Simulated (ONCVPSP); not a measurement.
# Pseudopotential generation for C: ONCV, PBE

Task: generate the file, and judge it by its errors in other configurations, its logarithmic derivatives, its ghosts and its cutoff.

The numbers are computed with ONCVPSP 4.0.1 (PBE, scalar-relativistic, spin-unpolarised reference atom).

### Step 1. Settings

Typed settings, in words:

```json
{
  "element": "carbon (C, Z = 6)",
  "type": "optimised norm-conserving Vanderbilt (ONCV)",
  "frozen core": "none",
  "valence charge": "6",
  "reference configuration": "1s2 2s2 2p1 (charge +1)",
  "partial waves": "1s+2s: rc 0.40 bohr, ncon 4, nbas 7, qcut 28.6 1/bohr, 2 projectors; 2p: rc 2.80 bohr, ncon 4, nbas 7, qcut 4.9 1/bohr, 2 projectors, debl 2.7 Ha; d scattering state at 0.34 Ha: rc 2.30 bohr, ncon 4, nbas 8, qcut 4.3 1/bohr, 3 projectors, debl 3 Ha",
  "local potential": "polynomial inside 0.30 bohr (lpopt 5, dvloc0 6 Ha)",
  "core correction": "not asked for"
}
```

The nodes and maxima of the atom's own shells, from an earlier all-electron run, set the scale for the radii.

All-electron outer shells of the reference configuration (PBE, scalar-relativistic, ld1.x):

| shell | level (eV) | outermost node (bohr) | outermost maximum (bohr) |
| --- | --- | --- | --- |
| 1s | -288.39 | – | 0.17 |
| 2s | -25.76 | 0.38 | 1.17 |
| 2p | -17.00 | – | 1.11 |

### Step 2. Generation

C.dat reads:

```
# ATOM AND REFERENCE CONFIGURATION
# atsym  z   nc   nv     iexc    psfile
  C 6.00    0    3        4      upf
#
#   n    l    f
    1    0    2.00
    2    0    2.00
    2    1    1.00
#
# PSEUDOPOTENTIAL AND OPTIMIZATION
# lmax
    2
#
#   l,   rc,      ep,       ncon, nbas, qcut
    0    0.40    0.00    4    7   28.60
    1    2.80    0.00    4    7    4.90
    2    2.30    0.34    4    8    4.30
#
# LOCAL POTENTIAL
# lloc, lpopt,  rc(5),   dvloc0
    4    5    0.30    6.00
#
# VANDERBILT-KLEINMAN-BYLANDER PROJECTORs
# l, nproj, debl
    0    2    0.60
    1    2    2.70
    2    3    3.00
#
# MODEL CORE CHARGE
# icmod, fcfact, rcfact
    0    0.00    0.00
#
# LOG DERIVATIVE ANALYSIS
# epsh1, epsh2, depsh
  -12.00    5.00    0.04
#
# OUTPUT GRID
# rlmax, drl
    6.00    0.01
#
# TEST CONFIGURATIONS
# ncnf
    4
# nvcnf
#   n    l    f
    3
    1    0    2.00
    2    0    2.00
    2    1    2.00
#
    3
    1    0    2.00
    2    0    2.00
    2    1    0.00
#
    3
    1    0    2.00
    2    0    1.00
    2    1    0.00
#
    3
    1    0    2.00
    2    0    1.00
    2    1    3.00
#
```

Run with:

```bash
oncvpsp.x < C.dat > C.out
```

The output, C.out (without the consistency checks and plot data):

```text
ONCVPSP  (Optimized Norm-Conservinng Vanderbilt PSeudopotential)
scalar-relativistic version 4.0.1

#   n    l    f        energy (Ha)
    1    0    2.00    -1.0598289E+01
    2    0    2.00    -9.4660504E-01
    2    1    1.00    -6.2491307E-01

Reference configufation results
  iterations    23
  all-electron total energy (Ha)   -3.73656641D+01

Begin loop to  construct optimized pseudo wave functions
and semi-local pseudopoentials for all angular momenta

Calculating optimized projector #   1

 for l=   0

    Fraction of norm inside rc  0.818466
    Optimizing pswf for qcut=  28.58 a_B^-1,  ecut= 408.49 Ha
    Residual kinetic energy error=  3.01D-05 Ha

    Energy error per electron        Cutoff
         Ha          eV             Ha
         0.01000     0.27211      268.50
         0.00100     0.02721      330.69
         0.00010     0.00272      377.70
         0.00001     0.00027      689.05

Calculating optimized projector #   2

 for l=   0

    Fraction of norm inside rc  0.026699
    Optimizing pswf for qcut=  28.58 a_B^-1,  ecut= 408.49 Ha
    Residual kinetic energy error=  5.10D-06 Ha

    Energy error per electron        Cutoff
         Ha          eV             Ha
         0.01000     0.27211      186.55
         0.00100     0.02721      270.78
         0.00010     0.00272      338.43
         0.00001     0.00027      392.84

   Wellstate for l =  1  n =  5
     eigenvalue =   2.0751
     asymptotic potential =   2.5751
     half-point radius =  4.5381

Calculating optimized projector #   1

 for l=   1

    Fraction of norm inside rc  0.937404
    Optimizing pswf for qcut=   4.90 a_B^-1,  ecut=  11.99 Ha
    Residual kinetic energy error=  2.15D-06 Ha

    Energy error per electron        Cutoff
         Ha          eV             Ha
         0.01000     0.27211        6.61
         0.00100     0.02721        8.45
         0.00010     0.00272       10.03
         0.00001     0.00027       11.40

Calculating optimized projector #   2

 for l=   1

    Fraction of norm inside rc  0.209251
    Optimizing pswf for qcut=   4.90 a_B^-1,  ecut=  11.99 Ha
    Residual kinetic energy error=  5.26D-04 Ha

    Energy error per electron        Cutoff
         Ha          eV             Ha
         0.01000     0.27211        9.45
         0.00100     0.02721       11.57
         0.00010     0.00272       21.53
         0.00001     0.00027       27.11

   Wellstate for l =  2  n =  4
     eigenvalue =   0.3400
     asymptotic potential =   0.8400
     half-point radius =  7.2811

   Wellstate for l =  2  n =  6
     eigenvalue =   3.3400
     asymptotic potential =   3.8400
     half-point radius =  4.3266

   Wellstate for l =  2  n =  7
     eigenvalue =   6.3400
     asymptotic potential =   6.8400
     half-point radius =  3.8508

Calculating optimized projector #   1

 for l=   2

    Fraction of norm inside rc  0.166909
    Optimizing pswf for qcut=   4.29 a_B^-1,  ecut=   9.21 Ha
    Residual kinetic energy error=  5.73D-05 Ha

    Energy error per electron        Cutoff
         Ha          eV             Ha
         0.01000     0.27211        3.60
         0.00100     0.02721        6.30
         0.00010     0.00272        8.71
         0.00001     0.00027       25.62

Calculating optimized projector #   2

 for l=   2

    Fraction of norm inside rc  0.156151
    Optimizing pswf for qcut=   4.29 a_B^-1,  ecut=   9.21 Ha
    Residual kinetic energy error=  1.13D-02 Ha

    Energy error per electron        Cutoff
         Ha          eV             Ha
         0.01000     0.27211        9.49
         0.00100     0.02721       22.36
         0.00010     0.00272       53.80
         0.00001     0.00027       60.88

Calculating optimized projector #   3

 for l=   2

    Fraction of norm inside rc  0.130542
    Optimizing pswf for qcut=   4.29 a_B^-1,  ecut=   9.21 Ha
    Residual kinetic energy error=  3.41D-01 Ha

    Energy error per electron        Cutoff
         Ha          eV             Ha
         0.01000     0.27211       12.73
         0.00100     0.02721       23.76
         0.00010     0.00272       38.70
         0.00001     0.00027       57.54

Construct Vanderbilt / Kleinmman-Bylander projectors

B matrix Hermiticity error, ll=   0
   1   2    1.2508E-03

  Orthonormal projector coefficients -3.5909E+01 -9.1143E+00

B matrix Hermiticity error, ll=   1
   1   2    3.0170E-05

  Orthonormal projector coefficients -4.7367E+01 -6.8723E-01

B matrix Hermiticity error, ll=   2
   1   2   -1.0102E-05
   1   3   -5.3049E-05
   2   3    8.5286E-05

  Orthonormal projector coefficients  2.6616E+00 -2.5880E+00 -9.2824E-01

Pseudoatom total energy  -36.944724

Diagnostic tests using Vanderbilt-Kleinman-Bylander pseudopotentials
  1 or more projectors used as specified by nproj input data

   l    rcore       rmatch      e in        delta e   norm test  slope test

   0   0.4015457   0.4137375 -10.5982885  -0.0002538   1.0002682   1.0003043
   0   0.4015457   0.4137375  -0.9466050   0.0000489   1.0001180   1.0001702

   1   2.8059425   2.8911369  -0.6249131  -0.0000002   0.9999955   0.9999969
   1   2.8059425   2.8911369   2.0750869   0.0000109   0.9999873   0.9999873

   2   2.3032729   2.3732052   0.3400000   0.0000035   1.0000217   1.0000217
   2   2.3032729   2.3732052   3.3400000   0.0000508   1.0000710   1.0000710
   2   2.3032729   2.3732052   6.3400000   0.0000359   1.0003001   1.0003001

 Testing for bound ghosts
   n   l    E NL Schr. Eq   E Basis Diag.   E Cutoff

   1   0      -10.598542      -10.587558   1166.53
   2   0       -0.946556        2.856189   1166.53

       1                      -35.955498     28.39  WARNING - GHOST(-)
   2   1       -0.624913       -0.624430     28.39

   3   2       -0.075718       -0.006302     83.30

 Testing for highly-localized positive-energy ghosts
       l    <radius>/rc     E Basis Diag.   E Cutoff

Test configuration 0

   n   l     f        eae           eps        diff
   1   0  2.0000  -10.59828850  -10.59854228   -2.54D-04
   2   0  2.0000   -0.94660504   -0.94655614    4.89D-05
   2   1  1.0000   -0.62491307   -0.62491325   -1.81D-07

    Total energies and differences
      AE_ref= -3.73656641D+01  AE_tst= -3.73656641D+01  dif=  0.00D+00
      PS_ref= -3.69447242D+01  PS_tst= -3.69447242D+01  dif= -1.28D-13
      PSP excitation error=  1.28D-13

Test configuration 1

   n   l     f        eae           eps        diff
   1   0  2.0000  -10.04653975  -10.07936998   -3.28D-02
   2   0  2.0000   -0.50533470   -0.50459873    7.36D-04
   2   1  2.0000   -0.19423794   -0.19987024   -5.63D-03

    Total energies and differences
      AE_ref= -3.73656641D+01  AE_tst= -3.77648101D+01  dif= -3.99D-01
      PS_ref= -3.69447242D+01  PS_tst= -3.73488177D+01  dif= -4.04D-01
      PSP excitation error=  4.95D-03

Test configuration 2

   n   l     f        eae           eps        diff
   1   0  2.0000  -11.33875003  -11.25032991    8.84D-02
   2   0  2.0000   -1.48389780   -1.46379297    2.01D-02

    Total energies and differences
      AE_ref= -3.73656641D+01  AE_tst= -3.64779494D+01  dif=  8.88D-01
      PS_ref= -3.69447242D+01  PS_tst= -3.60732316D+01  dif=  8.71D-01
      PSP excitation error=  1.62D-02

Test configuration 3

   n   l     f        eae           eps        diff
   1   0  2.0000  -12.19649715  -12.09931383    9.72D-02
   2   0  1.0000   -2.06185373   -2.03725374    2.46D-02

    Total energies and differences
      AE_ref= -3.73656641D+01  AE_tst= -3.47068548D+01  dif=  2.66D+00
      PS_ref= -3.69447242D+01  PS_tst= -3.43245206D+01  dif=  2.62D+00
      PSP excitation error=  3.86D-02

Test configuration 4

   n   l     f        eae           eps        diff
   1   0  2.0000  -10.08204617  -10.17161368   -8.96D-02
   2   0  1.0000   -0.52188039   -0.52623330   -4.35D-03
   2   1  3.0000   -0.20992004   -0.21758591   -7.67D-03

    Total energies and differences
      AE_ref= -3.73656641D+01  AE_tst= -3.74532557D+01  dif= -8.76D-02
      PS_ref= -3.69447242D+01  PS_tst= -3.70421079D+01  dif= -9.74D-02
      PSP excitation error=  9.79D-03
```

It took 3.8 s on 1 thread, shared host.

All-electron and pseudo partial waves u(r) = r·R(r), from the program's wave files:

```tsv
r (bohr)	1s AE	1s PS
0.140	1.6924	1.7210
0.280	1.5253	1.5471
0.420	1.0555	1.0552
0.560	0.6599	0.6597
0.700	0.3920	0.3919
0.840	0.2266	0.2265
0.980	0.1285	0.1284
1.120	0.0718	0.0718
1.260	0.0398	0.0397
1.400	0.0218	0.0218
1.540	0.0119	0.0119
1.680	0.0065	0.0065
1.820	0.0035	0.0035
1.960	0.0019	0.0019
2.100	0.0010	0.0010
2.240	0.0005	0.0005
2.380	0.0003	0.0003
2.520	0.0002	0.0002
2.660	0.0001	0.0001
2.800	0.0000	0.0000
2.940	0.0000	0.0000
3.080	0.0000	0.0000
3.220	0.0000	0.0000
3.360	0.0000	0.0000
3.500	0.0000	0.0000
3.640	0.0000	0.0000
```

### Step 3. Transferability, from the output's test configurations

Energies count from the reference configuration 1s2 2s2 2p1; the error is all-electron less pseudo.

| valence configuration | charge | ΔE all-electron (eV) | error AE − PS (meV) |
| --- | --- | --- | --- |
| 1s2 2s2 2p2 | 0 | -10.861 | +135 |
| 1s2 2s2 2p0 | +2 | 24.155 | +441 |
| 1s2 2s1 2p0 | +3 | 72.350 | +1050 |
| 1s2 2s1 2p3 | 0 | -2.384 | +266 |

### Step 4. Does it scatter like the atom?

Taken from the files of the generation run. The phase is arctan(r·R′/R) of the radial function R, unwrapped, with energies in Ha. A pole is an energy at which the radial function vanishes at the test radius. The pseudo phase is shifted by a multiple of π to meet the all-electron one at the reference energy. Levels narrower than the energy grid can be missing from the poles. The last column is the largest difference on the grid between −0.5 and +0.5 Ha.

| channel | radius (bohr) | reference (Ha) | poles AE | poles PS | window around the reference with phases within 0.05 rad (Ha) | largest difference near zero (rad) |
| --- | --- | --- | --- | --- | --- | --- |
| s | 0.41 | -0.95 | -3.32 | -3.32 | the whole range | 0.000 |
| p | 2.84 | -0.62 | -0.53, 1.42, 4.62 | -0.53, 1.46 | below -0.2 | 0.178 |
| d | 2.33 | 0.34 | 1.49 | 1.49 | the whole range | 0.000 |

Phases (rad) along the scan:

```tsv
E (Ha)	p AE	p PS	s AE	s PS
-11.96	1.492	1.492	-1.006	-1.006
-11.08	1.488	1.488	-1.101	-1.101
-10.20	1.484	1.484	-1.184	-1.184
-9.32	1.480	1.480	-1.256	-1.256
-8.44	1.475	1.475	-1.318	-1.318
-7.56	1.468	1.468	-1.373	-1.373
-6.68	1.461	1.461	-1.422	-1.422
-5.80	1.451	1.451	-1.466	-1.466
-4.92	1.438	1.438	-1.506	-1.506
-4.04	1.421	1.421	-1.543	-1.543
-3.16	1.395	1.395	-1.577	-1.577
-2.28	1.349	1.349	-1.609	-1.609
-1.40	1.229	1.231	-1.639	-1.639
-0.52	-1.589	-1.585	-1.667	-1.667
0.36	-3.961	-3.783	-1.695	-1.695
1.24	-4.668	-4.656	-1.722	-1.722
2.12	-4.905	-4.905	-1.749	-1.749
3.00	-7.389	-7.194	-1.775	-1.775
3.88	-7.774	-7.715	-1.801	-1.801
4.76	-7.866	-7.803	-1.828	-1.828
```

### Step 5. Convergence and ghost test

Read off the output, the cutoffs (Ha) at which the residual kinetic energy of the hardest occupied pseudo-wave falls to 1 and 0.1 mHa per electron: 331 Ha and 378 Ha.

The program's own ghost test: GHOST(-) flagged for p at -978.4 eV; no localised positive-energy state flagged.

Cutoff (Ha) at which the first wave of each channel reaches a given error (Ha per electron):

```tsv
error	s	p	d
1.0e-02	268.5	6.6	3.6
3.2e-03	301.8	7.6	4.9
1.0e-03	330.7	8.5	6.3
3.2e-04	356.6	9.2	7.4
1.0e-04	377.7	10.0	8.7
3.2e-05	407.9	10.7	10.8
1.0e-05	689.1	11.4	25.6
```

### Step 6. Results

```
                                                quantity                       value
  cutoffs for 1 and 0.1 mHa per electron, occupied waves           331 Ha and 378 Ha
                                            bound ghosts             p at -978.40 eV
                                          GHOST(+) flags          none at low energy
                            largest test error (AE − PS)  +1050 meV, for 1s2 2s1 2p0
largest phase difference near zero energy, channels read                   0.178 rad
```

**Reading.** A bound ghost (p) makes it unfit for use: electrons can fall into a state that the atom doesn't have. The worst unpolarised test, 1s2 2s1 2p0, is off by 1050 meV on 72.3 eV; by total energies transferability rates as poor. That test lies far up in energy; among those under 40 eV, nearer to bonding, the largest error is 441 meV. It counts as very hard, with 331 Ha needed at the looser tolerance. At the looser tolerance the 1s wave is the slowest; 2s needs 271 Ha. Near zero energy the largest phase difference among the channels read is 0.18 rad, in the p channel.
